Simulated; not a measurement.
Predict the output of the script below (the DFT code, driven from Python).

Script `relaxed_scan_fgah.py`:
```python
'''Relaxed scan of one distance in FGaH.'''

import dft as az
import numpy as np

SETTINGS = {
    'basis': 'def2-SVP',
    'functional': 'PBE0',
}


def main() -> None:
    molecule = (
        az.Crystal.molecule()
        .atom('F', [-1.2173, 0.4592, -0.6247])
        .atom('Ga', [0.2781, 0.402, 0.1987])
        .atom('H', [0.9282, -0.926, 0.4127])
    )

    job = (
        molecule.calculation()
        .basis(gaussian=SETTINGS['basis'])
        .functional(SETTINGS['functional'])
        .spin('collinear', total=1)
    )
    symbols = [site.symbol for site in molecule.cartesian_sites]
    pairs = [(0, 1), (1, 2)]
    print('held (A)   E (eV)        ', '  '.join(f'{symbols[i]}{i}-{symbols[j]}{j}' for i, j in pairs))
    for length in [1.37, 1.49, 1.61, 1.79, 2.02]:
        rep = job.relax(constraints=[az.DistanceConstraint((1, 2), at=length)], force_tolerance=0.02, max_steps=60).run(threads=1, backend='cpu').report
        xyz = np.array(rep['positions_ang'])
        print(f'{length:6.2f} {rep["free_energy_ev"]:14.5f}  ', '  '.join(f'{np.linalg.norm(xyz[i] - xyz[j]):.3f}' for i, j in pairs))


if __name__ == '__main__':
    main()
```

```console
$ python relaxed_scan_fgah.py
held (A)   E (eV)         F0-Ga1  Ga1-H2
DeckWarning: relax.constraints: the input's atoms, or those drawn, lie off the distances that are held; a relaxation that starts there is brought onto them ahead of its first SCF, by positions alone, an atom by 6.20e-2 Å at the most. With the symmetry [...]
  1.37   -55092.04988   1.765  1.370
  1.49   -55092.42652   1.765  1.490
  1.61   -55092.52747   1.765  1.610
  1.79   -55092.40210   1.766  1.790
  2.02   -55092.06924   1.767  2.020
```
(Warnings from the package without file and line, shortened, repeats left out.)

Total energies depend on the basis set; only differences at equal settings carry meaning. The energies are electronic: no zero-point or thermal terms, and the basis set is short of its limit. The run takes the species as open-shell (spin multiplicity 2), which needn't be its ground state. Hardware and time: 72 s on 1 thread of Arm Neoverse N1 (shared host), peak memory 0.2 GiB.
